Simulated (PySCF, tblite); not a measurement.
# C₅H₇B₂BrO: geometry, infrared bands and NMR shifts

Aim: predict the infrared bands and NMR shifts of C₅H₇B₂BrO (`CB(BBr)c1ccco1`).

Programs: tblite 0.8.0 and PySCF 2.14.0, with density-fitted response routines of our own. Each step states its level of theory. These are calculated values for one molecule in the gas phase, unless marked as measured. Atoms are numbered from 0 throughout.

## 1. Starting geometry

16 atoms, charge 0, multiplicity 1; geometry from: force field or distance geometry start.

Bonds of the start (Å): C0–B1 1.58, B1–B2 1.67, B2–Br3 2.02, B1–C4 1.58, C4–C5 1.38, C5–C6 1.38, C6–C7 1.38, C7–O8 1.31, O8–C4 1.32, C0–H9 1.10, C0–H10 1.11, C0–H11 1.12, B2–H12 1.17, C5–H13 1.08, C6–H14 1.08, C7–H15 1.08.

## 2. Geometry optimisation with GFN2-xTB

What the job is given:

```
{"job": {"kind": "relax", "xc": "GFN2-xTB", "basis": "xTB"}, "charge": 0, "multiplicity": 1}
C     -1.625200     1.347000    -0.664700
B     -1.084500     0.028100     0.018100
B     -2.112400    -1.226800     0.406900
Br    -4.092300    -1.071100     0.066200
C      0.465800    -0.210700     0.182600
C      1.463200     0.662000    -0.212100
C      2.654500     0.040700     0.107500
C      2.313500    -1.169800     0.674800
O      1.004700    -1.295100     0.695500
H     -1.019900     2.220100    -0.361300
H     -1.600000     1.231300    -1.768100
H     -2.683600     1.540900    -0.348400
H     -1.695000    -2.226800     0.859600
H      1.360900     1.633700    -0.674500
H      3.650300     0.428300    -0.043400
H      2.992500    -1.923100     1.049800
```

Command:

```bash
$ OMP_NUM_THREADS=1 python probes_run.py task.json out
```

One launch serves the whole session: the jobs run in the order shown.

Output:

```text
step      E/eV     max force
  0    -676.73770    3.086
  1    -676.93552    1.472
  2    -677.00825    0.959
  3    -677.05557    0.761
  4    -677.07032    0.457
  5    -677.08513    0.349
  6    -677.09280    0.313
  7    -677.10039    0.238
  8    -677.10384    0.195
  9    -677.10655    0.160
 10    -677.10810    0.130
 11    -677.10919    0.108
 12    -677.10990    0.070
 13    -677.11044    0.062
 14    -677.11094    0.065
 15    -677.11144    0.077
 16    -677.11183    0.058
 17    -677.11208    0.036
 18    -677.11225    0.027
 19    -677.11239    0.033
 20    -677.11250    0.025
 21    -677.11257    0.025
 22    -677.11264    0.027
 23    -677.11276    0.038
 24    -677.11296    0.060
 25    -677.11331    0.070
 26    -677.11378    0.057
 27    -677.11432    0.058
 28    -677.11482    0.052
 29    -677.11522    0.059
 30    -677.11550    0.045
 31    -677.11569    0.036
 32    -677.11583    0.032
 33    -677.11596    0.033
 34    -677.11610    0.034
 35    -677.11621    0.024
 36    -677.11629    0.025
 37    -677.11638    0.026
 38    -677.11655    0.043
 39    -677.11688    0.069
 40    -677.11753    0.095
 41    -677.11867    0.117
 42    -677.12024    0.142
 43    -677.12272    0.143
 44    -677.12415    0.308
 45    -677.12470    0.301
 46    -677.13240    0.189
 47    -677.13684    0.171
 48    -677.14412    0.300
 49    -677.14878    0.244
 50    -677.15440    0.410
 51    -677.15834    0.362
 52    -677.17163    0.198
 53    -677.17965    0.245
 54    -677.18928    0.296
 55    -677.19489    0.277
 56    -677.19889    0.178
 57    -677.20227    0.277
 58    -677.20695    0.157
 59    -677.21245    0.120
 60    -677.22325    0.154
 61    -677.22741    0.183
 62    -677.23271    0.177
 63    -677.23745    0.160
 64    -677.24156    0.172
 65    -677.24460    0.188
 66    -677.24902    0.276
 67    -677.25313    0.157
 68    -677.25668    0.117
 69    -677.26026    0.107
 70    -677.26220    0.099
 71    -677.26473    0.125
 72    -677.26774    0.129
 73    -677.26965    0.087
 74    -677.27010    0.114
 75    -677.27089    0.063
 76    -677.27129    0.058
 77    -677.27206    0.044
 78    -677.27246    0.062
 79    -677.27296    0.065
 80    -677.27331    0.045
 81    -677.27361    0.035
 82    -677.27384    0.035
 83    -677.27402    0.040
 84    -677.27419    0.035
 85    -677.27439    0.029
 86    -677.27462    0.033
 87    -677.27485    0.041
 88    -677.27508    0.038
 89    -677.27532    0.040
 90    -677.27560    0.042
 91    -677.27592    0.041
 92    -677.27627    0.038
 93    -677.27659    0.040
 94    -677.27689    0.032
 95    -677.27715    0.030
 96    -677.27734    0.026
 97    -677.27747    0.027
 98    -677.27759    0.023
 99    -677.27771    0.016
100    -677.27781    0.022
101    -677.27786    0.021
102    -677.27789    0.016
103    -677.27793    0.016
104    -677.27799    0.015
105    -677.27806    0.014
106    -677.27812    0.015
107    -677.27817    0.017
108    -677.27821    0.017
109    -677.27824    0.013
110    -677.27828    0.014
111    -677.27831    0.015
112    -677.27834    0.016
113    -677.27837    0.011
114    -677.27839    0.012
115    -677.27841    0.012
116    -677.27843    0.013
117    -677.27846    0.016
118    -677.27849    0.017
119    -677.27853    0.019
120    -677.27856    0.018
121    -677.27860    0.016
122    -677.27865    0.015
123    -677.27872    0.022
124    -677.27881    0.034
125    -677.27891    0.038
126    -677.27901    0.031
127    -677.27908    0.014
128    -677.27912    0.011
129    -677.27914    0.009
```

Step by step: (not every step is listed)

```csv
step,energy from step 0 (eV),largest force (eV/Å)
0,0.0000,3.0858
1,-0.1978,1.4717
2,-0.2705,0.9589
3,-0.3179,0.7607
4,-0.3326,0.4572
5,-0.3474,0.3486
6,-0.3551,0.3132
7,-0.3627,0.2378
8,-0.3661,0.1945
19,-0.3747,0.0325
30,-0.3778,0.0447
41,-0.3810,0.1174
52,-0.4339,0.1976
63,-0.4997,0.1605
74,-0.5324,0.1143
85,-0.5367,0.0287
96,-0.5396,0.0256
107,-0.5405,0.0168
118,-0.5408,0.0167
124,-0.5411,0.0343
125,-0.5412,0.0377
126,-0.5413,0.0314
127,-0.5414,0.0145
128,-0.5414,0.0106
129,-0.5414,0.0085
```

Distances of close pairs at the start and the end, largest changes first:

```csv
bond,before (Å),after (Å),change (Å)
B2–Br3,2.015,1.877,-0.138
C4–O8,1.315,1.370,+0.055
B1–C4,1.577,1.537,-0.041
C0–H11,1.122,1.088,-0.034
C5–C6,1.381,1.405,+0.024
C0–H10,1.110,1.091,-0.019
C0–H9,1.105,1.086,-0.019
B1–B2,1.668,1.653,-0.015
```

The end geometry stands in the next job.

## 3. Vibrational analysis with GFN2-xTB

What the job is given:

```
{"job": {"kind": "ir", "xc": "GFN2-xTB", "basis": "xTB"}, "charge": 0, "multiplicity": 1}
C     -1.652431     1.467879    -0.518976
B     -1.116056     0.095980     0.068603
B     -2.131589    -1.126412     0.523358
Br    -2.716652    -2.403942    -0.721077
C      0.405730    -0.108779     0.125161
C      1.478441     0.691297    -0.226802
C      2.650733    -0.039820     0.026757
C      2.232647    -1.243797     0.520794
O      0.906774    -1.298288     0.584669
H     -0.973118     2.302149    -0.368447
H     -1.774481     1.352972    -1.597134
H     -2.628016     1.751702    -0.129925
H     -2.557211    -1.282828     1.611146
H      1.422429     1.684186    -0.624687
H      3.662762     0.272657    -0.131605
H      2.782440    -2.106014     0.846756
```

Output:

```text
mode    cm-1     km/mol
  1      31.0      1.61
  2      45.1      0.51
  3      56.9      1.28
  4      90.1      0.88
  5     129.1      3.42
  6     162.0      2.29
  7     200.4      0.58
  8     342.8      4.60
  9     421.5      4.46
 10     511.8     10.30
 11     584.4      2.85
 12     638.8     72.20
 13     645.0      7.60
 14     683.2      7.40
 15     788.5      5.07
 16     794.4     48.43
 17     814.8     32.82
 18     829.6      1.16
 19     856.8      0.31
 20     858.3      0.82
 21     896.9     23.42
 22    1003.4      9.09
 23    1028.5     85.83
 24    1053.2      9.95
 25    1083.4     34.79
 26    1116.7     16.18
 27    1133.6      2.20
 28    1198.3     47.52
 29    1237.3     50.77
 30    1377.1     35.97
 31    1378.6     11.16
 32    1408.1    110.63
 33    1478.1      3.53
 34    1499.0      2.25
 35    1536.8     45.71
 36    2577.5     91.00
 37    2991.2     18.68
 38    3029.1     31.22
 39    3043.8     23.63
 40    3156.5      4.52
 41    3177.1     13.92
 42    3187.1     22.83
```

The strongest bands and the atoms that carry them (share of the mass-weighted mode):

```csv
cm⁻¹,km/mol,atoms
639,72.2,"B2 40 %, H12 37 %"
794,48.4,"H10 27 %, B1 18 %, H11 12 %, C0 12 %"
1028,85.8,"H12 53 %, B1 22 %"
1198,47.5,"C4 48 %, O8 24 %, B1 10 %"
1237,50.8,"C7 25 %, C5 17 %, O8 15 %"
1408,110.6,"C4 38 %, C7 25 %, C6 13 %, C5 11 %"
1537,45.7,"C7 25 %, C6 23 %, C5 21 %, C4 21 %"
2578,91.0,H12 92 %
```

## 4. Nuclear shieldings: PBE0/pcSseg-1

Settings changed since step 3:

```diff
@@ -1,2 +1,2 @@
-{"job": {"kind": "ir", "xc": "GFN2-xTB", "basis": "xTB"}, "charge": 0, "multiplicity": 1}
+{"job": {"kind": "nmr", "xc": "PBE0", "basis": "pcSseg-1"}, "charge": 0, "multiplicity": 1}
 C     -1.652431     1.467879    -0.518976
```

With the program's defaults for keys left out, this is: GIAO PBE0/pcSseg-1 NMR shielding, non-relativistic, gas phase.

Output:

```text
coarse grid: 66080 points
cycle   1  E = -2892.7666014275  dE =  2.360e-01  |g| = 8.413e-01  |ddm| = 3.848e+00
cycle   2  E = -2892.7413470829  dE =  2.525e-02  |g| = 7.234e-01  |ddm| = 9.344e-01
cycle   3  E = -2892.8193039701  dE = -7.796e-02  |g| = 2.703e-01  |ddm| = 6.752e-01
cycle   4  E = -2892.8331160045  dE = -1.381e-02  |g| = 8.489e-02  |ddm| = 2.330e-01
cycle   5  E = -2892.8346828662  dE = -1.567e-03  |g| = 1.911e-02  |ddm| = 8.217e-02
cycle   6  E = -2892.8347680521  dE = -8.519e-05  |g| = 6.125e-03  |ddm| = 2.211e-02
cycle   7  E = -2892.8347768288  dE = -8.777e-06  |g| = 1.910e-03  |ddm| = 6.294e-03
final grid: 140344 points
cycle   8  E = -2892.8348010537  dE =  1.583e-06  |g| = 3.157e-03  |ddm| = 4.622e-03
cycle   9  E = -2892.8347956274  dE =  5.426e-06  |g| = 5.644e-03  |ddm| = 7.349e-03
cycle  10  E = -2892.8348035427  dE = -7.915e-06  |g| = 2.448e-04  |ddm| = 4.743e-03
cycle  11  E = -2892.8348035574  dE = -1.473e-08  |g| = 4.023e-05  |ddm| = 2.235e-04
cycle  12  E = -2892.8348035576  dE = -2.433e-10  |g| = 1.559e-05  |ddm| = 3.593e-05
converged SCF energy = -2892.8348035576

GIAO shielding tensors (ppm)
atom      isotropic    diamagn.    paramagn.     s11        s22        s33       span
  0 C      178.933     252.836     -73.903    157.555    183.703    195.540     37.986
  1 B       29.318     190.522    -161.204    -46.322     13.531    120.746    167.069
  2 B        1.135     191.060    -189.925   -111.023    -12.483    126.909    237.932
  3 Br    1968.295    3124.038   -1155.743   1178.944   1672.740   3053.202   1874.259
  4 C       14.479     255.110    -240.630    -68.524     15.424     96.538    165.062
  5 C       51.871     254.903    -203.033    -42.706     35.668    162.650    205.356
  6 C       68.447     258.286    -189.840    -19.511     61.896    162.955    182.465
  7 C       29.743     250.782    -221.039    -57.076     38.774    107.531    164.608
  8 O        3.864     398.331    -394.467   -163.465    -75.128    250.186    413.650
  9 H       30.424      32.301      -1.877     25.584     29.770     35.917     10.333
 10 H       30.857      30.165       0.691     27.361     28.833     36.376      9.015
 11 H       30.432      29.057       1.375     26.377     29.385     35.535      9.159
 12 H       22.148      27.910      -5.761     16.142     25.135     25.167      9.024
 13 H       23.922      33.482      -9.560     21.709     22.621     27.435      5.726
 14 H       24.846      31.270      -6.424     22.978     25.722     25.837      2.859
 15 H       23.786      29.326      -5.540     20.892     24.687     25.780      4.888
```

It took 2.8 min on 1 thread of Intel Xeon at 2.50GHz, shared host; peak memory 1.1 GiB.

Shifts follow as δ = σ(reference) − σ, with reference shieldings (ppm) from runs at the same level and on the same kind of geometry: ¹H TMS 31.72, ¹³C TMS 186.9, ¹⁷O H2O 336.1, ¹¹B BF3·OEt2 100.1, ⁷⁹Br HBr 2622. The references are single molecules in the gas phase, so shifts against H2O, NH3, PH3, H3PO4 or CFCl3 are not on the usual liquid scales and can be off by tens of ppm. Atoms listed in one row are averaged.

```csv
atoms,environment,σ (ppm),δ (ppm),δ scaled to CDCl3
C4,substituted aromatic carbon next to the ring oxygen,14.5,172.4,166.4
C7,aromatic CH next to the ring oxygen,29.7,157.2,151.5
C5,aromatic CH,51.9,135.1,129.9
C6,aromatic CH,68.4,118.5,113.7
C0,methyl carbon bonded to B,178.9,8.0,5.9
H12,"hydrogen on a boron bonded to B, Br",22.15,9.57,–
H15,hydrogen on an aromatic CH next to the ring oxygen,23.79,7.93,7.58
H13,hydrogen on an aromatic CH,23.92,7.80,7.45
H14,hydrogen on an aromatic CH,24.85,6.87,6.58
"H9, H10, H11",hydrogen on a methyl carbon bonded to B,30.57,1.15,1.19
B2,"boron bonded to B, Br, H",1.1,98.9,–
B1,"boron bonded to 2 C, B",29.3,70.7,–
Br3,bromine bonded to B,1968,654,–
O8,aromatic ring oxygen,3.9,332.2,–
```

The scaled column applies a straight-line fit of computed shieldings to shifts measured in CDCl3, with any fitted terms for Cl, Br or S neighbours (root-mean-square error 0.16 ppm for H, 1.9 ppm for C).

Charges from the same density, by scheme (e):

```csv
atoms,Mulliken,IAO,Hirshfeld,ESP fit
C0,-0.53,-0.55,-0.19,-0.67
B1,0.34,0.12,0.09,0.41
B2,0.12,-0.08,0.07,-0.03
Br3,-0.22,0.02,-0.04,-0.09
C4,-0.02,0.04,-0.03,-0.12
C5,-0.11,-0.16,-0.06,-0.08
C6,-0.16,-0.23,-0.09,-0.35
C7,0.19,0.04,0.03,0.07
O8,-0.38,-0.22,-0.05,-0.14
```

Mayer bond orders: C0–B1 1.03, B1–B2 0.97, B2–Br3 1.20, B1–C4 1.05, C4–C5 1.49, C5–C6 1.33, C6–C7 1.53, C7–O8 1.15, O8–C4 0.97.

Ring of atoms C4, C5, C6, C7, O8: NICS(0) -10.9, NICS(1) -10.5, NICS(1)zz -27.1 ppm (means of both faces).

The fields below are evaluated on a grid from the run's orbitals.

Frontier orbitals at PBE0/pcSseg-1, with the share of their density that lies nearest to each atom:

```csv
orbital,energy (eV),lies on
HOMO,-7.11,C4 34 %; C7 26 %; C6 12 %
LUMO,-1.74,"B1 38 %; C5, C7 about 12 % each; C4 8 %"
```

ELF in a plane through or near 12 of the atoms.

Ten even steps from ' ' (0.00) to '@' (1.00):
```
                                                        
                                                        
                                                        
                      ..        ::..                    
                  ..%%@@%%    ##@@%%--                  
                  --@@@@@@::  %%@@@@++..::..            
        **%%**..  --%%@@@@::  ##@@%%++##%%%%++          
      ::@@@@@@**--++++%%**..  ::**--::@@@@@@%%..        
      --@@@@@@%%==@@----##==::--%%##++##@@@@**          
        **%%##--::++==%%--..%%==..**++......            
          ..--##%%**  ==--==@@--@@==++..                
            ::==::::####%%--++++%%@@%%--                
        ::%%@@@@++==####%%--  --%%--**......            
        **@@@@@@@@--++@@@@++  ..::  ..----..            
        --@@@@@@##  ..****::    ..--==--....            
          ==%%%%::    ....      ..::::......            
                                  ..........            
                                                        
                                                        
                                                        
```
The map spans 12.3 Å across and 10.1 Å up, centred on the molecule. Atoms in the plane (x, y in Å): C0 (1.9, 1.3), B1 (1.1, -0.1), B2 (1.9, -1.6), C4 (-0.4, -0.1), C5 (-1.3, 1.0), C6 (-2.6, 0.4), C7 (-2.4, -1.0), O8 (-1.1, -1.3), H9 (1.3, 2.1), H13 (-1.1, 2.0), H14 (-3.6, 0.9), H15 (-3.1, -1.8).

log10 of the density (e/Å³) in the same plane.

Ten even steps from '0' (-4.0) to '9' (1.8):
```
0000000000000000000000000000
0000000000000000000000000000
0000000000000001111000000000
0000000011222222333221000000
0000011123444334554332100000
0000122234565445665543210000
0002344445676545676655320000
0012456556776545688765420000
0013567777777656677665420000
0012456787677776766544310000
0012346777668877966543210000
0001345697777666666543210000
0001356777797655678654320000
0001356766676544577654321000
0001345554455434456554321000
0000233433333323455544321000
0000011211111112344443320000
0000000000000001233332210000
0000000000000000122221000000
0000000000000000000000000000
```
The map spans 12.3 Å across and 10.1 Å up, centred on the molecule. Atoms in the plane (x, y in Å): C0 (1.9, 1.3), B1 (1.1, -0.1), B2 (1.9, -1.6), C4 (-0.4, -0.1), C5 (-1.3, 1.0), C6 (-2.6, 0.4), C7 (-2.4, -1.0), O8 (-1.1, -1.3), H9 (1.3, 2.1), H13 (-1.1, 2.0), H14 (-3.6, 0.9), H15 (-3.1, -1.8).

On the surface of density 0.002 e/bohr³ the electrostatic potential runs from -0.71 V near O8 to 1.21 V near H15.

## 5. Summary of results

| quantity | value |
| --- | --- |
| strongest single infrared mode (GFN2-xTB) | 1408 cm⁻¹, 111 km/mol |
| zero-point energy (GFN2-xTB) | 70.2 kcal/mol |
| ¹³C shifts against TMS (PBE0/pcSseg-1) | 172.4, 157.2, 135.1, 118.5, 8.0 ppm |
| ¹H shifts against TMS (PBE0/pcSseg-1, means over atoms taken as alike) | 9.57, 7.93, 7.80, 6.87, 1.15 ppm |
| ¹¹B shifts against BF3·OEt2 (PBE0/pcSseg-1) | 98.9, 70.7 ppm |
| ⁷⁹Br shifts against HBr (PBE0/pcSseg-1) | 654 ppm |
| ¹⁷O shifts against H2O (PBE0/pcSseg-1) | 332.2 ppm |
| surface potential, least and greatest | -0.71 V and 1.21 V |

What this shows: Relaxing lowered the energy by 0.541 eV in 129 steps; the close pair that moved most is B2–Br3, from 2.015 to 1.877 Å. No mode is imaginary among the 42: a minimum at this level. The strongest single mode, at 1408 cm⁻¹, is carried by C4, C7, C6, C5. Unscaled tight-binding wavenumbers are off by several per cent, some by more. Its intensities can rank the bands wrongly. At PBE0/pcSseg-1: The largest span, 1874 ppm, is at Br3, where the paramagnetic term is -1156 ppm. NICS(1)zz of -27 ppm above the planar ring from C4 marks a diatropic (aromatic) ring current. At PBE0/pcSseg-1, counted by nearest atom on the grid, the HOMO lies on C4 34 %; C7 26 %, the LUMO on B1 38 %; C5, C7 about 12 % each. Spin-orbit coupling is left out, which matters for shieldings and couplings at and beside the heavy atoms.
